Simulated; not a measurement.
Working through energies of removing a hydrogen of C2H5NSn, SMILES [CH3][SnH2][C]#N

With the DFT code, driven from Python.

Run as a notebook:

```python
import dft as az
from ase import Atoms


def energy_of(molecule, charge=0, unpaired=0):
    calc = (
        molecule.calculation()
        .basis(gaussian="def2-TZVP")
        .functional("B3LYP")
        .scf(lower_state_search="standard")
    )
    if charge:
        calc = calc.charge(charge)
    if unpaired:
        calc = calc.spin("collinear", total=unpaired)
    report = calc.run().report
    if report["published_state_doubts"]:
        print("  doubts:", report["published_state_doubts"])
    return report["free_energy_ev"]
```

```python
def without(molecule, index):
    rest = az.Crystal.molecule()
    for i, site in enumerate(molecule.cartesian_sites):
        if i != index:
            rest = rest.atom(site.symbol, site.position_ang)
    return rest
```

```python
atoms = Atoms(["C", "Sn", "C", "N", "H", "H", "H", "H", "H"], positions=[
    [-0.7299, 0.9403, -0.7027],
    [-0.1481, -0.6422, 0.5305],
    [1.9043, -0.8246, 0.4031],
    [3.1619, -0.9185, 0.3499],
    [-1.8795, 1.0798, -0.6738],
    [-0.3009, 1.9403, -0.369],
    [-0.4531, 0.786, -1.7599],
    [-0.8573, -2.1046, -0.0249],
    [-0.6089, -0.3027, 2.2296],
])
mol = az.Crystal.molecule_from_ase(atoms)
```

```python
whole = energy_of(mol, 0)
hydrogen = energy_of(az.Crystal.molecule().atom("H", (0, 0, 0)), 0, 1)
print(f"E(molecule) = {whole:.5f} eV, E(H) = {hydrogen:.5f} eV")
for index in [6, 8]:
    radical = energy_of(without(mol, index), 0, 1)
    print(f"H{index}: homolysis {96.485332 * (radical + hydrogen - whole):.1f} kJ/mol")
```

    E(molecule) = -9478.89648 eV, E(H) = -13.66431 eV
    H6: homolysis 480.5 kJ/mol
    H8: homolysis 318.7 kJ/mol

What to keep in mind:
- These settings explore the input space; basis and method may be short of convergence.
- The geometry is a force-field or estimated start, not a minimum of this method, and the basis set is short of its limit. All parts are taken at fixed geometry, without zero-point energy.
- def2 sets replace the cores of elements past krypton by effective core potentials.
- b3lyp holds the VWN-RPA fit, as in Gaussian; the form of ORCA and Turbomole is b3lyp5.
- The spin-orbit lowering of heavy atoms is left out.
- Finished in 24 s on 1 thread of Arm Neoverse V2, on a shared host, peak memory 0.48 GiB.
